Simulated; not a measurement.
# NiP3: one candidate structure, part 3 of 4

Aim: relax NiP3 from this start, Ni3Sn (D0_19) type (P6_3/mmc, No. 194), and see where it ends.

DFT PBE, scalar-relativistic, plane waves, PAW. Earlier steps stand in the parts before.

## (5) Relaxing cell and atoms

input.yaml

```yaml
crystal:
  lattice:
    - [8.069878292, 0.0, 0.0]
    - [-4.034939146, 6.9887196063, 0.0]
    - [0.0, 0.0, 3.6915995465]
  atoms:
    - { symbol: Ni, position: [0.3333333333, 0.6666666667, 0.25] }
    - { symbol: Ni, position: [0.6666666667, 0.3333333333, 0.75] }
    - { symbol: P, position: [0.7607330718, 0.5214661436, 0.25] }
    - { symbol: P, position: [0.2392669282, 0.7607330718, 0.75] }
    - { symbol: P, position: [0.4785338564, 0.2392669282, 0.25] }
    - { symbol: P, position: [0.2392669282, 0.4785338564, 0.75] }
    - { symbol: P, position: [0.7607330718, 0.2392669282, 0.25] }
    - { symbol: P, position: [0.5214661436, 0.7607330718, 0.75] }
basis:
  ecutwfc: 420
kpoints:
  mp_grid: { grid: [6, 6, 10] }
hamiltonian:
  xc: pbe
scf:
  occupations: { method: gaussian, width: 0.1 }
output:
  forces: true
  stress: true
  eigenvalues: true
relax:
  adjacent_minimum: "off"
  f_tol: 0.01
  max_steps: 80
  cell: { stress_tol: 0.05 }
```

The run is started by

```bash
dft run input.yaml --threads 1 --pin off --max-ram 2560MiB --backend cpu --events-out ev --progress --plain --runs-dir out
```

The program printed:

```text
Warning: RAYON_NUM_THREADS=1 ignored (pool sized by the plan → 1); use --threads N
Engine: dft, x86_64-unknown-linux-gnu
Pseudopotentials: kind: paw
Pseudopotential: Ni, paw, valence charge 18, recommended cutoff 420 eV (normal), Ni.paw
Pseudopotential: P, paw, valence charge 5, recommended cutoff 420 eV (normal), P.paw
Functional definition: PBE
  parameter kappa = 0.804
  parameter beta = 0.06672455060314922
  exchange = pbe_x(kappa = kappa, mu = beta*pi^2/3)
  correlation = pbe_c(beta = beta)
Crystal: 8 atoms, lattice volume = 208.199 Å³
Basis set: ecut = 420 eV, 4063 PW (Γ), exchange–correlation on 108×108×50 points (8 copies of the dense FFT grid, shifted against one another)
Bands: 41, of which v1, the nominal top of the filled ones, is band 33 counted from 1 (32 counted from 0)
Symmetry: 24 space group operations
Space group: P63/mmc (ITA 194), of the structure as read, at distance tolerance 5.9e-5 Å
k-points: 42 of 360
Non-local potential: Ni, projectors of the file, l = 0: 3, l = 1: 2, l = 2: 3, l = 3: 1
Non-local potential: P, projectors of the file, l = 0: 2, l = 1: 2, l = 2: 2
PAW form: soft (Blöchl's): semilocal exchange-correlation on the pseudo side does not see the compensation charge
PAW one-centre angular grid: Ni, 590 points (default); XC on 64 Gauss nodes
PAW one-centre angular grid: P, 110 points (default); XC on 64 Gauss nodes
Initial density: superposition of atomic densities (neutral atoms: chi_scale 0, normalization atom), corrected by the library's trained network
Initial wavefunctions: pseudopotential atomic-orbital guess
Functional: x = pbe(κ = 0.804, μ = 0.2195149727645171), c = pbe(β = 0.06672455060314922)
SCF iter   1: F=—  HF=-16213.060814 eV  |F-HF|=—  |Δ(HF+E_count)|=         —  Δρ=6.48e-3  dr2=5.90e-2  ethr=1.77e-3  ⟨swp⟩=9.2  Hψ=9129  notcnv=0  defer=10
preconditioner: auto → LDOS  [metal: Δε(μ)=0.013 eV  Ē_g=7.122 eV  σ=0.100 eV  W_gap=0.07  n_scr=32 (ndim 8)  ℏωp=18.2 eV  f_vac=0.177  D(μ)=3.23/eV (n_scr^D=12)  β→1.0]
SCF iter   2: F=—  HF=-16213.063750 eV  |F-HF|=—  |Δ(HF+E_count)|=   2.94e-3  Δρ=2.51e-3  dr2=1.99e-2  ethr=8.94e-5  ⟨swp⟩=2.2  Hψ=3300  notcnv=0  defer=79
SCF iter   3: F=—  HF=-16213.060108 eV  |F-HF|=—  |Δ(HF+E_count)|=   3.64e-3  Δρ=2.33e-3  dr2=8.68e-3  ethr=3.01e-5  ⟨swp⟩=2.3  Hψ=3244  notcnv=0  defer=79
SCF iter   4: F=—  HF=-16213.058788 eV  |F-HF|=—  |Δ(HF+E_count)|=   1.32e-3  Δρ=5.71e-4  dr2=1.21e-3  ethr=1.31e-5  ⟨swp⟩=2.4  Hψ=2516  notcnv=0  defer=79
SCF iter   5: F=—  HF=-16213.058460 eV  |F-HF|=—  |Δ(HF+E_count)|=   3.28e-4  Δρ=2.21e-4  dr2=8.89e-5  ethr=1.83e-6  ⟨swp⟩=2.0  Hψ=2558  notcnv=0  defer=79
SCF iter   6: F=—  HF=-16213.058476 eV  |F-HF|=—  |Δ(HF+E_count)|=   1.56e-5  Δρ=3.29e-5  dr2=2.17e-6  ethr=1.35e-7  ⟨swp⟩=2.0  Hψ=2638  notcnv=0  defer=65
SCF iter   7: F=-16213.058478 eV  HF=-16213.058478 eV  |F-HF|=3.17e-8  |Δ(HF+E_count)|=   2.41e-6  Δρ=5.83e-6  dr2=5.77e-8  ethr=1.52e-10  ⟨swp⟩=11.9  Hψ=11228  notcnv=0
SCF 1 converged in 7 iterations: F = -16213.058478 eV  dr2 = 5.77e-8
relax step   1: F+E_penalty+E_count = -16213.05847831 eV  Δ(F+E_penalty+E_count) = +0.000e0 eV  max|allowed force component| = 4.743e-2 eV/Å  Δτ_max = 0.0000 Å  P = -0.043 GPa  Ω = 208.199 Å³  (7 SCF iters, dr2 threshold 1.00e-7 eV, accepted)
Crystal: 8 atoms, lattice volume = 211.469 Å³
Basis set: ecut = 420 eV, 4135 PW (Γ), exchange–correlation on 108×108×50 points (8 copies of the dense FFT grid, shifted against one another)
Initial density: handed on by an earlier stage of this run
Initial wavefunctions: those handed on with the density
iter 1 solved again at ethr=1.26e-5 eV; its pass at ethr=3.10e-3 eV (dr2=8.29e-3 eV) is discarded
SCF iter   1: F=—  HF=-16213.063671 eV  |F-HF|=—  |Δ(HF+E_count)|=         —  Δρ=1.75e-3  dr2=8.06e-3  ethr=1.26e-5  ⟨swp⟩=2.1  Hψ=9375  notcnv=0
preconditioner: auto → LDOS  [metal: Δε(μ)=0.008 eV  Ē_g=7.117 eV  σ=0.100 eV  W_gap=0.04  n_scr=32 (ndim 8)  ℏωp=18.1 eV  f_vac=0.180  D(μ)=2.94/eV (n_scr^D=12)  β→1.0]
SCF iter   2: F=—  HF=-16213.063049 eV  |F-HF|=—  |Δ(HF+E_count)|=   6.23e-4  Δρ=8.72e-4  dr2=2.30e-3  ethr=1.22e-5  ⟨swp⟩=2.0  Hψ=2587  notcnv=0
SCF iter   3: F=—  HF=-16213.062733 eV  |F-HF|=—  |Δ(HF+E_count)|=   3.15e-4  Δρ=2.62e-4  dr2=2.39e-4  ethr=3.49e-6  ⟨swp⟩=2.0  Hψ=2657  notcnv=0
SCF iter   4: F=—  HF=-16213.062697 eV  |F-HF|=—  |Δ(HF+E_count)|=   3.60e-5  Δρ=3.43e-5  dr2=2.58e-6  ethr=3.62e-7  ⟨swp⟩=2.0  Hψ=2601  notcnv=0
SCF iter   5: F=—  HF=-16213.062718 eV  |F-HF|=—  |Δ(HF+E_count)|=   2.03e-5  Δρ=8.84e-6  dr2=1.63e-7  ethr=3.18e-10  ⟨swp⟩=9.8  Hψ=9664  notcnv=0
SCF iter   6: F=-16213.062718 eV  HF=-16213.062718 eV  |F-HF|=5.29e-8  |Δ(HF+E_count)|=   8.56e-8  Δρ=6.55e-6  dr2=5.04e-8  ethr=2.46e-10  ⟨swp⟩=3.0  Hψ=7319  notcnv=0
SCF 2 converged in 6 iterations: F = -16213.062718 eV  dr2 = 5.04e-8
relax step   2: F+E_penalty+E_count = -16213.06271757 eV  Δ(F+E_penalty+E_count) = -4.239e-3 eV  max|allowed force component| = 2.532e-2 eV/Å  Δτ_max = 0.0113 Å  P = +0.010 GPa  Ω = 211.469 Å³  energy of the carried Pulay correction = -4.023e-4 eV  (6 SCF iters, dr2 threshold 2.10e-7 eV, accepted)
Crystal: 8 atoms, lattice volume = 224.917 Å³
Basis set: ecut = 420 eV, 4411 PW (Γ), exchange–correlation on 108×108×50 points (8 copies of the dense FFT grid, shifted against one another)
iter 1 solved again at ethr=2.08e-4 eV; its pass at ethr=3.10e-3 eV (dr2=1.37e-1 eV) is discarded
SCF iter   1: F=—  HF=-16213.082282 eV  |F-HF|=—  |Δ(HF+E_count)|=         —  Δρ=6.80e-3  dr2=1.32e-1  ethr=2.08e-4  ⟨swp⟩=2.0  Hψ=10413  notcnv=0
preconditioner: auto → LDOS  [metal: Δε(μ)=0.005 eV  Ē_g=7.098 eV  σ=0.100 eV  W_gap=0.03  n_scr=32 (ndim 8)  ℏωp=17.5 eV  f_vac=0.206  D(μ)=2.81/eV (n_scr^D=12)  β→1.0]
SCF iter   2: F=—  HF=-16213.074154 eV  |F-HF|=—  |Δ(HF+E_count)|=   8.13e-3  Δρ=4.27e-3  dr2=5.40e-2  ethr=2.01e-4  ⟨swp⟩=2.7  Hψ=2994  notcnv=0  defer=1
SCF iter   3: F=—  HF=-16213.065997 eV  |F-HF|=—  |Δ(HF+E_count)|=   8.16e-3  Δρ=1.04e-3  dr2=3.47e-3  ethr=8.18e-5  ⟨swp⟩=2.0  Hψ=2910  notcnv=0  defer=4
SCF iter   4: F=—  HF=-16213.065509 eV  |F-HF|=—  |Δ(HF+E_count)|=   4.89e-4  Δρ=1.43e-4  dr2=2.29e-5  ethr=5.25e-6  ⟨swp⟩=2.7  Hψ=2844  notcnv=0  defer=4
SCF iter   5: F=—  HF=-16213.065567 eV  |F-HF|=—  |Δ(HF+E_count)|=   5.78e-5  Δρ=1.00e-4  dr2=1.35e-5  ethr=3.48e-8  ⟨swp⟩=2.8  Hψ=3384  notcnv=0  defer=4
SCF iter   6: F=—  HF=-16213.065565 eV  |F-HF|=—  |Δ(HF+E_count)|=   1.48e-6  Δρ=1.48e-5  dr2=3.89e-7  ethr=2.04e-8  ⟨swp⟩=2.1  Hψ=2467  notcnv=0  defer=4
SCF iter   7: F=-16213.065565 eV  HF=-16213.065565 eV  |F-HF|=1.68e-8  |Δ(HF+E_count)|=   1.18e-7  Δρ=3.78e-6  dr2=3.40e-8  ethr=1.16e-10  ⟨swp⟩=10.0  Hψ=9430  notcnv=0
SCF 3 converged in 7 iterations: F = -16213.065565 eV  dr2 = 3.40e-8
relax step   3: F+E_penalty+E_count = -16213.06556521 eV  Δ(F+E_penalty+E_count) = -2.848e-3 eV  max|allowed force component| = 8.681e-2 eV/Å  Δτ_max = 0.0438 Å  P = +0.197 GPa  Ω = 224.917 Å³  energy of the carried Pulay correction = -1.993e-3 eV  (7 SCF iters, dr2 threshold 7.64e-8 eV, accepted)
[... 11 lines left out ...]
relax step   4: F+E_penalty+E_count = -16213.06566405 eV  Δ(F+E_penalty+E_count) = -9.884e-5 eV  max|allowed force component| = 1.196e-1 eV/Å  Δτ_max = 0.0128 Å  P = -0.327 GPa  Ω = 222.898 Å³  energy of the carried Pulay correction = -1.760e-3 eV  (6 SCF iters, dr2 threshold 4.71e-7 eV, rejected (line search))
[... 14 lines left out ...]
relax step   5: F+E_penalty+E_count = -16213.06682711 eV  Δ(F+E_penalty+E_count) = -1.262e-3 eV  max|allowed force component| = 1.134e-3 eV/Å  Δτ_max = 0.0057 Å  P = -0.024 GPa  Ω = 223.953 Å³  energy of the carried Pulay correction = -1.882e-3 eV  (9 SCF iters, accepted)
[... 14 lines left out ...]
relax step   6: F+E_penalty+E_count = -16213.06743860 eV  Δ(F+E_penalty+E_count) = -6.115e-4 eV  max|allowed force component| = 1.293e-3 eV/Å  Δτ_max = 0.0066 Å  P = -0.001 GPa  Ω = 221.649 Å³  energy of the carried Pulay correction = -1.615e-3 eV  (9 SCF iters, accepted)
Basis set: ecut = 420 eV, 4345 PW (Γ), exchange–correlation on 120×120×50 points (8 copies of the dense FFT grid, shifted against one another)
Initial wavefunctions: pseudopotential atomic-orbital guess (no wavefunctions were taken with the density)
iter 1 solved again at ethr=1.59e-6 eV; its pass at ethr=3.10e-3 eV (dr2=1.05e-3 eV) is discarded
SCF iter   1: F=—  HF=-16213.055746 eV  |F-HF|=—  |Δ(HF+E_count)|=         —  Δρ=4.32e-4  dr2=2.23e-5  ethr=1.59e-6  ⟨swp⟩=4.0  Hψ=13663  notcnv=0
preconditioner: auto → LDOS  [metal: Δε(μ)=0.003 eV  Ē_g=7.121 eV  σ=0.100 eV  W_gap=0.01  n_scr=32 (ndim 8)  ℏωp=17.6 eV  f_vac=0.197  D(μ)=2.75/eV (n_scr^D=6)  β→1.0]
SCF iter   2: F=—  HF=-16213.070281 eV  |F-HF|=—  |Δ(HF+E_count)|=   1.45e-2  Δρ=1.19e-4  dr2=3.72e-5  ethr=3.38e-8  ⟨swp⟩=4.3  Hψ=3968  notcnv=0
SCF iter   3: F=—  HF=-16213.070262 eV  |F-HF|=—  |Δ(HF+E_count)|=   1.90e-5  Δρ=2.04e-5  dr2=3.13e-6  ethr=3.38e-8  ⟨swp⟩=2.0  Hψ=2486  notcnv=0
SCF iter   4: F=—  HF=-16213.070035 eV  |F-HF|=—  |Δ(HF+E_count)|=   2.27e-4  Δρ=6.67e-5  dr2=6.43e-6  ethr=4.75e-9  ⟨swp⟩=2.5  Hψ=3422  notcnv=0  recentre
SCF iter   5: F=—  HF=-16213.070033 eV  |F-HF|=—  |Δ(HF+E_count)|=   1.16e-6  Δρ=2.92e-6  dr2=2.32e-8  ethr=4.75e-9  ⟨swp⟩=2.0  Hψ=2506  notcnv=0
SCF iter   6: F=—  HF=-16213.070033 eV  |F-HF|=—  |Δ(HF+E_count)|=   4.83e-8  Δρ=2.15e-6  dr2=1.39e-8  ethr=3.52e-11  ⟨swp⟩=3.3  Hψ=3673  notcnv=0
SCF iter   7: F=—  HF=-16213.070033 eV  |F-HF|=—  |Δ(HF+E_count)|=   7.47e-9  Δρ=9.72e-7  dr2=2.29e-9  ethr=2.10e-11  ⟨swp⟩=2.2  Hψ=2397  notcnv=0
SCF iter   8: F=-16213.070033 eV  HF=-16213.070033 eV  |F-HF|=6.55e-11  |Δ(HF+E_count)|=  8.35e-10  Δρ=9.87e-8  dr2=2.95e-11  ethr=1.00e-12  ⟨swp⟩=6.7  Hψ=9389  notcnv=0
SCF 7 converged in 8 iterations: F = -16213.070033 eV  dr2 = 2.95e-11
relax step   7: F+E_penalty+E_count = -16213.07003348 eV  Δ(F+E_penalty+E_count) = -2.595e-3 eV  max|allowed force component| = 5.476e-4 eV/Å  Δτ_max = 0.0000 Å  P = +0.025 GPa  Ω = 221.649 Å³  stress off target by 3.23e-2 GPa  SCF on the basis re-selected at this cell (its energy is not comparable with the rows above)  (8 SCF iters)
basis re-selected at this cell: Δ(F+E_penalty+E_count) = -2.595e-3 eV, ΔP = +0.025 GPa vs the last step (what re-selecting the basis moved, of the pressure what is left beyond the Pulay correction that the steps carried, after the strain that the cell walked since its last selection, with what the two solves' SCF thresholds leave and, on support functions, any second-order correction that the steps lacked; it is no measure of the basis error at this ecutwfc). The dense FFT grid was sized anew with the basis: this SCF ran on 60×60×25 points, the steps before it on 54×54×25, so part of this shift can come from that change (see relax.cell in the input reference). This SCF's stress stands 3.23e-2 GPa from its target on what of the cell is left free (relax.cell.stress_tol is 5.00e-2 GPa) and its largest allowed force component is 5.48e-4 eV/Å (relax.f_tol is 1.00e-2 eV/Å): within both
SCF converged after 8 iterations
Free energy (F): -16213.070033 eV
Harris-Foulkes:  -16213.070033 eV  (|F-HF|=6.55e-11)
Internal energy: -16213.056281 eV  (E = F + TS)
E sigma→0 (E₀):  -16213.063157 eV
Entropy (-TS):   -0.013752 eV (-1.719 meV/atom)
Fermi energy:    3.252094 eV
--- Per-component energies (eV) ---
  E_band       = -1189.025559
  E_kinetic    = 982.324775
  E_local      = -15413.644683  (includes V_loc(G=0)·N_el)
  E_nonlocal   = 1474.831319
  E_hartree    = 6721.136877
  E_xc         = -533.767698
  E_vxc        = -576.603753  (∫ρ·V_xc dr)
  E_paw        = -6676.762687  (= ΣΔE_a)
  E_vpaw       = -1098.208188  (= ΣTr[D̂ρ^β])
  E_aug_tail   = 0.000993  (compensation charges beyond the density's cutoff)
  E_ewald      = -2767.175178
  E_smearing   = -0.013752  (= −TS)
  E_closure    = -0.000000  (closes the sum)
  Σ components = -16213.070033   (vs F -16213.070033, Δ=0.00e0)
--- Forces (eV/Å), atoms counted from 1 ---
  atom   1  Ni     0.00000000    -0.00000000     0.00000000
  atom   2  Ni     0.00000000     0.00000000     0.00000000
  atom   3  P      0.00000000     0.00054760     0.00000000
  atom   4  P     -0.00047423     0.00027380     0.00000000
  atom   5  P     -0.00047423    -0.00027380     0.00000000
  atom   6  P      0.00000000    -0.00054760     0.00000000
  atom   7  P      0.00047423    -0.00027380     0.00000000
  atom   8  P      0.00047423     0.00027380     0.00000000
  max |Σ_I F_I| component: 9.11e-18 eV/Å
--- Stress (GPa, compression-positive) ---
        0.032281      -0.000000       0.000000
        0.000000       0.032281       0.000000
        0.000000       0.000000       0.009899
  P = ⅓ Tr σ = 0.0248 GPa (0.248 kbar)
--- Band table (eV; the first three rows and the last of 42) ---
  k-point 0: bands = ["-100.2204", "-100.2204", "-60.9825", "-60.9825", "-60.4546", "-60.4546", "-60.4546", "-60.4546", "-11.1244", "-10.9586", "-5.5299", "-5.5299", "-5.4097", "-5.4097", "-1.8258", "-0.7414", "-0.2478", "-0.2478", "-0.2251", "-0.2251", "0.0460", "0.0460", "0.1424", "0.1424", "0.2913", "0.5049", "2.1838", "2.1838", "2.2243", "2.5370", "2.5370", "2.6472", "4.8322", "5.8575", "5.8575", "6.3123", "6.3123", "6.4426", "6.4426", "6.6390", "7.0688"]
  k-point 1: bands = ["-100.2204", "-100.2204", "-60.9826", "-60.9826", "-60.4546", "-60.4546", "-60.4546", "-60.4546", "-11.0590", "-10.8973", "-5.5134", "-5.5134", "-5.3967", "-5.3967", "-1.7436", "-0.6707", "-0.3737", "-0.3737", "-0.2216", "-0.2216", "-0.1686", "0.0579", "0.1539", "0.1539", "0.3995", "0.3995", "2.1491", "2.1491", "2.1760", "2.4422", "2.4422", "2.5381", "4.9045", "5.7764", "5.7764", "5.7844", "5.7844", "6.0411", "6.0411", "7.2927", "7.4359"]
  k-point 2: bands = ["-100.2204", "-100.2204", "-60.9829", "-60.9829", "-60.4546", "-60.4546", "-60.4546", "-60.4546", "-10.8770", "-10.7294", "-5.4693", "-5.4693", "-5.3646", "-5.3646", "-1.5391", "-1.1497", "-0.8645", "-0.4551", "-0.4551", "-0.4545", "-0.1457", "-0.1457", "0.4173", "0.4173", "0.8724", "0.8724", "2.0213", "2.0338", "2.0338", "2.1466", "2.1466", "2.2044", "4.6431", "4.6431", "4.9379", "4.9379", "5.1163", "6.3064", "6.3064", "7.3314", "7.5947"]
  k-point 41: bands = ["-100.2205", "-100.2205", "-60.9836", "-60.9836", "-60.4546", "-60.4546", "-60.4546", "-60.4546", "-10.2615", "-10.2615", "-5.3294", "-5.3294", "-5.3272", "-5.3272", "-2.9965", "-2.9965", "0.0886", "0.0886", "0.4533", "0.4533", "0.6281", "0.6281", "0.7242", "0.7242", "0.8533", "0.8533", "0.8609", "0.8609", "1.9565", "1.9565", "2.2990", "2.2990", "2.3442", "2.3442", "2.5578", "2.5578", "6.3231", "6.3231", "7.3065", "7.3065", "7.4799"]
--- Relaxed structure (6 steps of the walk, 5 accepted, 1 SCFs on fresh bases) ---
  F+E_penalty+E_count = -16213.07003348 eV   max|allowed force component| = 5.476e-4 eV/Å   (the final SCF, on the basis selected at the relaxed cell)
  cell:  # Å, volume = 221.6493 Å³
    - [8.33415480054964, 0.0, 0.0]
    - [-4.16707740027482, 7.217589776348021, 0.0]
    - [0.0, 0.0, 3.684788377819504]
  atoms:
    - { symbol: Ni, position: [0.33333333333333326, 0.6666666666666666, 0.24999999999999994] }
    - { symbol: Ni, position: [0.6666666666666667, 0.33333333333333326, 0.7499999999999998] }
    - { symbol: P, position: [0.7576655872142664, 0.5153311744285326, 0.24999999999999994] }
    - { symbol: P, position: [0.2423344127857337, 0.7576655872142664, 0.7499999999999998] }
    - { symbol: P, position: [0.4846688255714674, 0.24233441278573367, 0.24999999999999994] }
    - { symbol: P, position: [0.24233441278573367, 0.48466882557146734, 0.7499999999999998] }
    - { symbol: P, position: [0.7576655872142665, 0.24233441278573367, 0.24999999999999994] }
    - { symbol: P, position: [0.5153311744285327, 0.7576655872142664, 0.7499999999999998] }
```

It took 7.1 min on 1 thread of AMD EPYC (Zen 3), shared host; peak memory 0.65 GiB.

The steps of the relaxation:

```csv
step,energy from step 1 (eV/cell),largest force component (eV/Å),pressure (GPa),volume (Å³)
1,0.0000,0.0474,-0.04,208.20
2,-0.0042,0.0253,0.01,211.47
3,-0.0071,0.0868,0.20,224.92
4,-0.0072,0.1196,-0.33,222.90
5,-0.0083,0.0011,-0.02,223.95
6,-0.0090,0.0013,0.00,221.65
7,-0.0116,0.0005,0.02,221.65
```

Step 1 is the start. Step 7 repeats the geometry before it on a plane-wave basis chosen anew for that cell, so its energy need not be comparable with the rows above. Step 4 was tried and not accepted.

|  | before | after | change |
| --- | --- | --- | --- |
| a (Å) | 8.070 | 8.334 | +3.3 % |
| b (Å) | 8.070 | 8.334 | +3.3 % |
| c (Å) | 3.692 | 3.685 | -0.2 % |
| volume (Å³/atom) | 26.02 | 27.71 | +6.5 % |
| shortest distance (Å) | 2.266 | 2.263 | -0.2 % |
| space group (0.01 Å) | P6_3/mmc | P6_3/mmc | same |

Forces and stress were held to the start's 24 operations: a distortion of lower symmetry was not tested.

(Continued in part 4 of 4.)
